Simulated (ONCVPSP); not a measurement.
# An ONCV potential for manganese, from input to tests

Aim: build the potential from the settings below, then test how well it stands in for the atom: other configurations, scattering, ghost states and the plane-wave cutoff that it needs.

Method: ONCVPSP 4.0.1, PBEsol, scalar-relativistic.

## (1) Starting point

The settings as typed:

| Property | Result |
| --- | --- |
| element | manganese (Mn, Z = 25) |
| type | optimised norm-conserving Vanderbilt (ONCV) |
| frozen core | [Ne] |
| valence charge | 15 |
| reference configuration | 3s2 3p6 3d5 4s2 |
| partial waves | 3s+4s: rc 1.55 bohr, ncon 4, nbas 8, qcut 6.2 1/bohr, 2 projectors; 3p: rc 1.30 bohr, ncon 4, nbas 7, qcut 11.7 1/bohr, 2 projectors, debl 0.9 Ha; 3d: rc 1.30 bohr, ncon 5, nbas 10, qcut 10.6 1/bohr, local |
| local potential | the d channel |
| core correction | Teter function, fcfact 4, rcfact 1.45 |

An earlier all-electron run gives the scale for the radii.

All-electron outer shells of the reference configuration (PBEsol, scalar-relativistic, ld1.x):

```csv
shell,level (eV),outermost node (bohr),outermost maximum (bohr)
2p,-629.76,–,0.19
3s,-85.64,0.34,0.74
3p,-54.48,0.31,0.75
3d,-6.79,–,0.76
4s,-5.12,1.05,2.51
4p,-1.35,1.16,3.38
```

## (2) The generation run

Mn.dat

```
# ATOM AND REFERENCE CONFIGURATION
# atsym  z   nc   nv     iexc    psfile
  Mn 25.00    3    4  -116133      upf
#
#   n    l    f
    1    0    2.00
    2    0    2.00
    2    1    6.00
    3    0    2.00
    3    1    6.00
    3    2    5.00
    4    0    2.00
#
# PSEUDOPOTENTIAL AND OPTIMIZATION
# lmax
    2
#
#   l,   rc,      ep,       ncon, nbas, qcut
    0    1.55    0.00    4    8    6.20
    1    1.30    0.00    4    7   11.70
    2    1.30    0.00    5   10   10.60
#
# LOCAL POTENTIAL
# lloc, lpopt,  rc(5),   dvloc0
    2    5    1.30    0.00
#
# VANDERBILT-KLEINMAN-BYLANDER PROJECTORs
# l, nproj, debl
    0    2    2.40
    1    2    0.90
    2    0    0.60
#
# MODEL CORE CHARGE
# icmod, fcfact, rcfact
    3    4.00    1.45
#
# LOG DERIVATIVE ANALYSIS
# epsh1, epsh2, depsh
   -5.00    5.00    0.04
#
# OUTPUT GRID
# rlmax, drl
    6.00    0.01
#
# TEST CONFIGURATIONS
# ncnf
    4
# nvcnf
#   n    l    f
    4
    3    0    2.00
    3    1    6.00
    3    2    5.00
    4    0    1.00
#
    4
    3    0    2.00
    3    1    6.00
    3    2    5.00
    4    0    0.00
#
    4
    3    0    2.00
    3    1    6.00
    3    2    4.00
    4    0    0.00
#
    4
    3    0    2.00
    3    1    6.00
    3    2    5.50
    4    0    1.50
#
```

Started as:

```console
oncvpsp.x < Mn.dat > Mn.out
```

Output in Mn.out (without the consistency checks and plot data):

```text
ONCVPSP  (Optimized Norm-Conservinng Vanderbilt PSeudopotential)
scalar-relativistic version 4.0.1

#   n    l    f        energy (Ha)
    1    0    2.00    -2.3602738E+02
    2    0    2.00    -2.7308692E+01
    2    1    6.00    -2.3143214E+01
    3    0    2.00    -3.1473679E+00
    3    1    6.00    -2.0021958E+00
    3    2    5.00    -2.4968332E-01
    4    0    2.00    -1.8833920E-01

Reference configufation results
  iterations    29
  all-electron total energy (Ha)   -1.15716478D+03

Begin loop to  construct optimized pseudo wave functions
and semi-local pseudopoentials for all angular momenta

Calculating optimized projector #   1

 for l=   0

    Fraction of norm inside rc  0.968223
    Optimizing pswf for qcut=   6.19 a_B^-1,  ecut=  19.14 Ha
    Residual kinetic energy error=  2.87D-05 Ha

    Energy error per electron        Cutoff
         Ha          eV             Ha
         0.01000     0.27211        8.43
         0.00100     0.02721       10.76
         0.00010     0.00272       13.47
         0.00001     0.00027       55.98

Calculating optimized projector #   2

 for l=   0

    Fraction of norm inside rc  0.057932
    Optimizing pswf for qcut=   6.19 a_B^-1,  ecut=  19.14 Ha
    Residual kinetic energy error=  6.97D-05 Ha

    Energy error per electron        Cutoff
         Ha          eV             Ha
         0.01000     0.27211        6.16
         0.00100     0.02721        8.86
         0.00010     0.00272       17.73
         0.00001     0.00027       60.05

WARNING wellstate: negative energy specified for n= 4 l=  1
WARNING scattering state with energy  0.25000000
WARNING will be used for the first projector

   Wellstate for l =  1  n =  4
     eigenvalue =   0.2500
     asymptotic potential =   0.7500
     half-point radius =  3.2834

Calculating optimized projector #   1

 for l=   1

    Fraction of norm inside rc  0.863848
    Optimizing pswf for qcut=  11.70 a_B^-1,  ecut=  68.42 Ha
    Residual kinetic energy error=  3.83D-08 Ha

    Energy error per electron        Cutoff
         Ha          eV             Ha
         0.01000     0.27211       24.07
         0.00100     0.02721       31.66
         0.00010     0.00272       38.68
         0.00001     0.00027       45.16

Calculating optimized projector #   2

 for l=   1

    Fraction of norm inside rc  0.057954
    Optimizing pswf for qcut=  11.70 a_B^-1,  ecut=  68.42 Ha
    Residual kinetic energy error=  9.65D-09 Ha

    Energy error per electron        Cutoff
         Ha          eV             Ha
         0.01000     0.27211       18.31
         0.00100     0.02721       25.92
         0.00010     0.00272       32.55
         0.00001     0.00027       38.18

Calculating optimized projector #   1

 for l=   2

    Fraction of norm inside rc  0.649454
    Optimizing pswf for qcut=  10.61 a_B^-1,  ecut=  56.23 Ha
    Residual kinetic energy error=  2.40D-04 Ha

    Energy error per electron        Cutoff
         Ha          eV             Ha
         0.01000     0.27211       43.10
         0.00100     0.02721       51.28
         0.00010     0.00272       94.01
         0.00001     0.00027      215.98

Construct Vanderbilt / Kleinmman-Bylander projectors

B matrix Hermiticity error, ll=   0
   1   2    2.5007E-04

  Orthonormal projector coefficients  1.8299E+01  6.7006E+00

B matrix Hermiticity error, ll=   1
   1   2    2.3346E-04

  Orthonormal projector coefficients  6.6641E+00 -3.9825E+00

Model core correction analysis
  based on d2Exc/dn_idn_j

d2excae - all-electron derivatives

   -4.192311D-02   -3.886650D-02   -2.761807D-02   -2.041362D-03
   -3.886677D-02   -3.716145D-02   -2.734436D-02   -2.506734D-03
   -2.761858D-02   -2.734464D-02   -2.505313D-02   -7.852560D-03
   -2.041309D-03   -2.506576D-03   -7.850430D-03   -3.123037D-02

d2excps - pseudofunction derivatives with no core correction

   -5.151633D-02   -4.094017D-02   -2.952585D-02   -2.878273D-03
   -4.094092D-02   -3.925552D-02   -3.038897D-02   -2.615312D-03
   -2.952598D-02   -3.038924D-02   -2.695510D-02   -7.858698D-03
   -2.879031D-03   -2.615156D-03   -7.856571D-03   -3.128873D-02

rms 2nd derivative error    2.914199E-03

rmatch, rhocmatch    0.4362   35.8711

Teter function model core charge with specified parameters

d2excps - pseudofunction derivatives with core correction

   -3.893914D-02   -3.610702D-02   -2.725577D-02   -2.003498D-03
   -3.610692D-02   -3.643644D-02   -2.889916D-02   -2.295913D-03
   -2.725590D-02   -2.889937D-02   -2.613346D-02   -7.710246D-03
   -2.003416D-03   -2.295738D-03   -7.708115D-03   -3.122789D-02

rms 2nd derivative error    1.393244E-03

Pseudoatom total energy -104.341637

Diagnostic tests using Vanderbilt-Kleinman-Bylander pseudopotentials
  1 or more projectors used as specified by nproj input data

   l    rcore       rmatch      e in        delta e   norm test  slope test

   0   1.5503498   1.5974218  -3.1473679   0.0000033   1.0001358   1.0001183
   0   1.5503498   1.5974218  -0.1883392   0.0000027   1.0000287   1.0000230

   1   1.3034317   1.3430067  -2.0021958  -0.0000105   1.0001816   1.0001945
   1   1.3034317   1.3430067   0.2500000   0.0000100   1.0002118   1.0002118

   2   1.3034317   1.3430067  -0.2496833  -0.0000013   1.0000003   1.0000069

 Testing for bound ghosts
   n   l    E NL Schr. Eq   E Basis Diag.   E Cutoff

   1   0       -3.147365       -3.147168    110.08
   2   0       -0.188337       -0.113699    110.08

   2   1       -2.002206       -2.002025    131.38

 Testing for highly-localized positive-energy ghosts
       l    <radius>/rc     E Basis Diag.   E Cutoff

       0        0.826791       16.073635    110.08  WARNING - GHOST(+)

Test configuration 0

   n   l     f        eae           eps        diff
   1   0  2.0000 -236.02738122
   2   0  2.0000  -27.30869210
   2   1  6.0000  -23.14321383
   3   0  2.0000   -3.14736793   -3.14736461    3.32D-06
   3   1  6.0000   -2.00219575   -2.00220630   -1.05D-05
   3   2  5.0000   -0.24968332   -0.24968463   -1.31D-06
   4   0  2.0000   -0.18833920   -0.18833653    2.66D-06

    Total energies and differences
      AE_ref= -1.15716478D+03  AE_tst= -1.15716478D+03  dif=  0.00D+00
      PS_ref= -1.04341637D+02  PS_tst= -1.04341637D+02  dif=  2.13D-13
      PSP excitation error= -2.13D-13

Test configuration 1

   n   l     f        eae           eps        diff
   1   0  2.0000 -236.33228963
   2   0  2.0000  -27.60675663
   2   1  6.0000  -23.44185977
   3   0  2.0000   -3.44982443   -3.45014419   -3.20D-04
   3   1  6.0000   -2.30512070   -2.30522945   -1.09D-04
   3   2  5.0000   -0.54883277   -0.54900920   -1.76D-04
   4   0  1.0000   -0.43651714   -0.43649134    2.58D-05

    Total energies and differences
      AE_ref= -1.15716478D+03  AE_tst= -1.15685488D+03  dif=  3.10D-01
      PS_ref= -1.04341637D+02  PS_tst= -1.04031720D+02  dif=  3.10D-01
      PSP excitation error= -1.51D-05

Test configuration 2

   n   l     f        eae           eps        diff
   1   0  2.0000 -236.68849547
   2   0  2.0000  -27.95261735
   2   1  6.0000  -23.78859054
   3   0  2.0000   -3.80054274   -3.80177437   -1.23D-03
   3   1  6.0000   -2.65597507   -2.65647672   -5.02D-04
   3   2  5.0000   -0.89231028   -0.89290660   -5.96D-04

    Total energies and differences
      AE_ref= -1.15716478D+03  AE_tst= -1.15628482D+03  dif=  8.80D-01
      PS_ref= -1.04341637D+02  PS_tst= -1.03461644D+02  dif=  8.80D-01
      PSP excitation error= -3.28D-05

Test configuration 3

   n   l     f        eae           eps        diff
   1   0  2.0000 -237.38077616
   2   0  2.0000  -28.66941917
   2   1  6.0000  -24.50321923
   3   0  2.0000   -4.46683287   -4.47366598   -6.83D-03
   3   1  6.0000   -3.31251177   -3.31571811   -3.21D-03
   3   2  4.0000   -1.51270486   -1.51335261   -6.48D-04

    Total energies and differences
      AE_ref= -1.15716478D+03  AE_tst= -1.15509120D+03  dif=  2.07D+00
      PS_ref= -1.04341637D+02  PS_tst= -1.02267129D+02  dif=  2.07D+00
      PSP excitation error= -9.28D-04

Test configuration 4

   n   l     f        eae           eps        diff
   1   0  2.0000 -235.94214621
   2   0  2.0000  -27.21150675
   2   1  6.0000  -23.04715791
   3   0  2.0000   -3.06161378   -3.06069539    9.18D-04
   3   1  6.0000   -1.91933728   -1.91863397    7.03D-04
   3   2  5.5000   -0.18061388   -0.18042204    1.92D-04
   4   0  1.5000   -0.16897785   -0.16892783    5.00D-05

    Total energies and differences
      AE_ref= -1.15716478D+03  AE_tst= -1.15718261D+03  dif= -1.78D-02
      PS_ref= -1.04341637D+02  PS_tst= -1.04359417D+02  dif= -1.78D-02
      PSP excitation error= -4.98D-05
```

Run time: 3.3 s. Hardware: 1 thread of Intel Xeon Platinum 8488C, shared host.

The projector energies used in the p channel were -2.002, 0.250 Ha; the program set a typed value aside.

All-electron and pseudo partial waves u(r) = r·R(r), from the program's wave files:

| r (bohr) | 3p AE | 3p PS |
| --- | --- | --- |
| 0.078 | -0.4060 | 0.0349 |
| 0.155 | -0.5889 | 0.1323 |
| 0.232 | -0.3891 | 0.2789 |
| 0.310 | -0.0141 | 0.4570 |
| 0.388 | 0.3723 | 0.6419 |
| 0.465 | 0.6879 | 0.8100 |
| 0.542 | 0.9143 | 0.9477 |
| 0.620 | 1.0551 | 1.0460 |
| 0.698 | 1.1212 | 1.0994 |
| 0.775 | 1.1309 | 1.1109 |
| 0.852 | 1.1015 | 1.0879 |
| 0.930 | 1.0454 | 1.0379 |
| 1.008 | 0.9734 | 0.9701 |
| 1.085 | 0.8945 | 0.8932 |
| 1.162 | 0.8130 | 0.8126 |
| 1.240 | 0.7315 | 0.7314 |
| 1.318 | 0.6536 | 0.6534 |
| 1.395 | 0.5815 | 0.5814 |
| 1.472 | 0.5150 | 0.5149 |
| 1.550 | 0.4535 | 0.4535 |
| 1.628 | 0.3982 | 0.3981 |
| 1.705 | 0.3492 | 0.3492 |
| 1.782 | 0.3056 | 0.3056 |
| 1.860 | 0.2665 | 0.2665 |
| 1.938 | 0.2320 | 0.2320 |
| 2.015 | 0.2020 | 0.2020 |

Densities times 4π (e/bohr³); a dash where the program caps the true core:

| r (bohr) | pseudo valence | true core | model core |
| --- | --- | --- | --- |
| 0.078 | 14.9 | – | 136.7 |
| 0.232 | 22.59 | – | 93.23 |
| 0.388 | 33.18 | 71.68 | 41.6 |
| 0.542 | 36.46 | 7.589 | 11.45 |
| 0.698 | 29.38 | 0.7278 | 1.544 |
| 0.852 | 18.92 | 0.07007 | 0.05178 |
| 1.008 | 10.74 | 0.006579 | 0.00222 |
| 1.162 | 5.987 | 0.0006449 | 0.0008904 |
| 1.318 | 3.338 | 6.234e-05 | 7.051e-05 |
| 1.472 | 1.934 | 6.271e-06 | 6.305e-05 |
| 1.628 | 1.175 | 5.916e-07 | 5.387e-06 |
| 1.782 | 0.7678 | 1e-07 | 8.338e-06 |
| 1.938 | 0.5321 | 0 | 0 |

## (3) The configuration tests of the same run

Excitation and ionisation energies from 3s2 3p6 3d5 4s2, with the error of the potential.

```csv
valence configuration,charge,ΔE all-electron (eV),error AE − PS (meV)
3s2 3p6 3d5 4s1,+1,8.433,-0.4
3s2 3p6 3d5 4s0,+2,23.945,-0.9
3s2 3p6 3d4 4s0,+3,56.425,-25
3s2 3p6 3d5.5 4s1.5,0,-0.485,-1.4
```

## (4) Does it scatter like the atom?

Taken from the files of the generation run. The phase is arctan(r·R′/R) of the radial function R, unwrapped, with energies in Ha. A pole is an energy at which the radial function vanishes at the test radius. The pseudo phase is shifted by a multiple of π to meet the all-electron one at the reference energy. Levels narrower than the energy grid can be missing from the poles. The last column is the largest difference on the grid between −0.5 and +0.5 Ha.

| channel | radius (bohr) | reference (Ha) | poles AE | poles PS | window around the reference with phases within 0.05 rad (Ha) | largest difference near zero (rad) |
| --- | --- | --- | --- | --- | --- | --- |
| s | 1.57 | -0.19 | -2.85 | -2.85 | the whole range | 0.000 |
| p | 1.32 | -2.00 | -0.97 | -0.97 | below 3.4 | 0.000 |
| d | 1.32 | -0.25 | 0.94 | 1.03 | below 1.8 | 0.006 |

Phases (rad) along the scan:

| E (Ha) | d AE | d PS | s AE | s PS |
| --- | --- | --- | --- | --- |
| -4.96 | 1.242 | 1.249 | 1.208 | 1.208 |
| -4.48 | 1.217 | 1.225 | 1.127 | 1.128 |
| -4.00 | 1.184 | 1.194 | 0.926 | 0.926 |
| -3.52 | 1.142 | 1.154 | -0.207 | -0.206 |
| -3.04 | 1.084 | 1.099 | -1.450 | -1.450 |
| -2.56 | 0.999 | 1.018 | -1.679 | -1.679 |
| -2.08 | 0.861 | 0.885 | -1.786 | -1.786 |
| -1.60 | 0.605 | 0.638 | -1.871 | -1.871 |
| -1.12 | 0.085 | 0.118 | -1.962 | -1.962 |
| -0.64 | -0.657 | -0.650 | -2.082 | -2.082 |
| -0.16 | -1.144 | -1.144 | -2.268 | -2.268 |
| 0.32 | -1.391 | -1.385 | -2.593 | -2.593 |
| 0.80 | -1.538 | -1.522 | -3.137 | -3.136 |
| 1.28 | -1.645 | -1.616 | -3.719 | -3.716 |
| 1.76 | -1.738 | -1.691 | -4.086 | -4.083 |
| 2.24 | -1.834 | -1.759 | -4.290 | -4.287 |
| 2.72 | -1.951 | -1.829 | -4.413 | -4.409 |
| 3.20 | -2.118 | -1.909 | -4.493 | -4.490 |
| 3.68 | -2.391 | -2.010 | -4.551 | -4.547 |
| 4.16 | -2.861 | -2.149 | -4.594 | -4.590 |
| 4.64 | -3.468 | -2.359 | -4.629 | -4.625 |

## (5) Plane-wave cutoff and ghosts

Read off the output, the cutoffs (Ha) at which the residual kinetic energy of the hardest occupied pseudo-wave falls to 1 and 0.1 mHa per electron: 51 Ha and 94 Ha.

The program's own ghost test: no bound ghost flagged; GHOST(+) flagged for s at 437.4 eV.

Cutoff (Ha) at which the first wave of each channel reaches a given error (Ha per electron):

| error | s | p | d |
| --- | --- | --- | --- |
| 1.0e-02 | 8.4 | 24.1 | 43.1 |
| 3.2e-03 | 9.7 | 27.9 | 47.2 |
| 1.0e-03 | 10.8 | 31.7 | 51.3 |
| 3.2e-04 | 11.8 | 35.2 | 55.0 |
| 1.0e-04 | 13.5 | 38.7 | 94.0 |
| 3.2e-05 | 18.7 | 42.0 | 192.4 |
| 1.0e-05 | 56.0 | 45.2 | 216.0 |

## (6) What came out

| quantity | value |
| --- | --- |
| cutoffs for 1 and 0.1 mHa per electron, occupied waves | 51 Ha and 94 Ha |
| bound ghosts | none found |
| GHOST(+) flags | s at 437 eV |
| largest test error (AE − PS) | -25 meV, for 3s2 3p6 3d4 4s0 |
| largest phase difference near zero energy, channels read | 0.006 rad |
| rms error of d²Exc/dn², without and with the model core | 2.91 and 1.39 mHa |
| projector energies reset by the program | p: -2.002, 0.250 Ha |

**Reading.** The worst unpolarised test, 3s2 3p6 3d4 4s0, is off by 25 meV on 56.4 eV; by total energies transferability rates as fair. That test lies far up in energy; among those under 40 eV, nearer to bonding, the largest error is 1.4 meV. It counts as hard, with 51 Ha needed at the looser tolerance. At the looser tolerance the 3d wave is the slowest; 3p needs 32 Ha. The program's ghost test flags no bound state. Near zero energy the phases of the channels with partial waves agree within 0.006 rad. The program also flags highly localised states, GHOST(+) (s). All of this concerns the isolated atom, not yet a solid.
